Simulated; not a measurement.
# KPN3: the cost of one run

Method: DFT PBE, scalar-relativistic, plane waves, PAW.

3 further runs of the same task are left out: 1 that didn't finish, 2 set aside as unsound or not needed. Runs told in other sessions of the task aren't counted.

### Step 1. The starting structure

The structure is cubic, space group Pm-3m (No. 221). The conventional cell has a = 4.143 Å, b = 4.143 Å, c = 4.143 Å, α = 90.00°, β = 90.00°, γ = 90.00°. K (site symmetry m-3m) is surrounded by 12 N at 2.93 Å. P (site symmetry m-3m) has 6 N at 2.07 Å in its first shell of neighbours. N (site symmetry 4/mmm) has 2 P at 2.07 Å and 4 K at 2.93 Å and 8 N at 2.93 Å in its first shell of neighbours.

Structure file:

```cif
data_structure
_symmetry_space_group_name_H-M 'Pm-3m'
_symmetry_Int_Tables_number 221
_cell_length_a 4.1432
_cell_length_b 4.1432
_cell_length_c 4.1432
_cell_angle_alpha 90.000
_cell_angle_beta 90.000
_cell_angle_gamma 90.000
_cell_volume 71.12
loop_
_atom_site_label
_atom_site_type_symbol
_atom_site_symmetry_multiplicity
_atom_site_Wyckoff_symbol
_atom_site_fract_x
_atom_site_fract_y
_atom_site_fract_z
_atom_site_occupancy
K1 K 1 a 0.00000 0.00000 0.00000 1
P1 P 1 b 0.50000 0.50000 0.50000 1
N1 N 3 c 0.00000 0.50000 0.50000 1
```

This is candidate A: cubic perovskite type (Pm-3m, No. 221).

(A quick probe on a coarse mesh, which set the mesh and smearing, is not shown.)

### Step 3. Rough relaxation on the coarse mesh (candidate A)

The input, input.yaml:

```yaml
crystal:
  lattice:
    - [4.1431826919, 0.0, 0.0]
    - [0.0, 4.1431826919, 0.0]
    - [0.0, 0.0, 4.1431826919]
  atoms:
    - { symbol: K, position: [0.0, 0.0, 0.0] }
    - { symbol: P, position: [0.5, 0.5, 0.5] }
    - { symbol: "N", position: [0.0, 0.5, 0.5], spin: 1.12 }
    - { symbol: "N", position: [0.5, 0.0, 0.5], spin: 1.12 }
    - { symbol: "N", position: [0.5, 0.5, 0.0], spin: 1.12 }
basis:
  ecutwfc: 420
kpoints:
  mp_grid: { grid: [4, 4, 4] }
hamiltonian:
  xc: pbe
scf:
  occupations: { method: gaussian, width: 0.1 }
  lower_state_search: "off"
output:
  forces: true
  stress: true
  eigenvalues: true
  populations: true
magnetization:
  spin_polarized: true
relax:
  adjacent_minimum: "off"
  f_tol: 0.04
  max_steps: 70
  cell: { stress_tol: 0.4 }
```

Command:

```bash
> dft run input.yaml --threads 1 --pin off --max-ram 2560MiB --backend cpu --events-out ev --progress --plain --runs-dir out
```

**Question.** How long does this run take on 1 thread of Arm Neoverse V2, shared host, and how much memory does it need?

About 35 s, with a peak of 0.35 GiB.
